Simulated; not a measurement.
This script for vertical spin-state energies of C₃H₄AlF, SMILES [CH3][AlH][C]#CF with the Python package of the program (0.2.0) holds a mistake.

`spin.py`:
```python
"""Vertical spin-state energies of C3H4AlF."""

import dft
from ase import Atoms

atoms = Atoms(["C", "Al", "C", "C", "F", "H", "H", "H", "H"], positions=[
    [-1.5849, -0.7228, 0.2491],
    [0.1862, -0.1388, 0.8241],
    [1.392, 0.6455, -0.4659],
    [2.2654, 1.139, -1.2496],
    [3.0406, 1.6565, -2.1414],
    [-1.5514, -1.4278, -0.5626],
    [-2.1468, 0.2107, -0.1502],
    [-2.1509, -1.0827, 1.0928],
    [0.6384, -0.3259, 2.3866],
])
geometry = dft.Crystal.molecule_from_ase(atoms)

job = geometry.calculation().functional("R2SCAN0")
found = {}
for unpaired in [0, 2]:
    summary = job.spin("collinear", total=unpaired).run(threads=1).report
    s = unpaired / 2
    found[unpaired] = summary["free_energy_ev"]
    print(f"2S+1 = {unpaired + 1}: E = {found[unpaired]:.5f} eV, <S^2> = {abs(summary['mean_field']['state']['spin_squared']):.3f} (pure state {s * (s + 1):.2f})")
lowest = min(found, key=found.get)
for unpaired, e in found.items():
    print(f"multiplicity {unpaired + 1}: {23.060548 * (e - found[lowest]):.1f} kcal/mol above the lowest")
```

Output of `python spin.py`:
```text
Traceback (most recent call last):
  File "spin.py", line 22, in <module>
    summary = job.spin("collinear", total=unpaired).run(threads=1).report
              ~~~~~~~~~~~~~~~~~~~~~~~~~~~~~~~~~~~~~~~~~^^^^^^^^^^^
  ...
dft.RefusalError: crystal.periodic: [false, false, false] — plane waves serve no molecule in free space; run it in a periodic box (the manual's SCF settings, § Molecules in a box). Leave crystal.periodic out and type crystal.lattice, kpoints, scf.occupations.method, an open shell's moments and, for an ion, output.charged_corrections. Or set basis.gaussian
```
(Library frames cut from the traceback.)

Find the fault and give the corrected script.

The fault: no basis is stated. The correction:

```diff
--- before
+++ after
@@ -18,3 +18,3 @@
 
-job = geometry.calculation().functional("R2SCAN0")
+job = geometry.calculation().basis(gaussian="6-31G*").functional("R2SCAN0")
 found = {}
```

After the fix:

Output of `python spin.py`:
```text
2S+1 = 1: E = -12482.06225 eV, <S^2> = 0.000 (pure state 0.00)
2S+1 = 3: E = -12477.95608 eV, <S^2> = 2.011 (pure state 2.00)
multiplicity 1: 0.0 kcal/mol above the lowest
multiplicity 3: 94.7 kcal/mol above the lowest
```

What to keep in mind:
- Total energies depend on the basis set; only differences at equal settings carry meaning.
- The geometry is a force-field or estimated start, not a minimum of this method, and the basis set is short of its limit. All parts are taken at fixed geometry, without zero-point energy.
- The whole script took 50 s on 1 thread of Arm Neoverse V1, on a shared host, peak memory 0.37 GiB.

(Lines on the test bed's own set-up are left out of the output.)
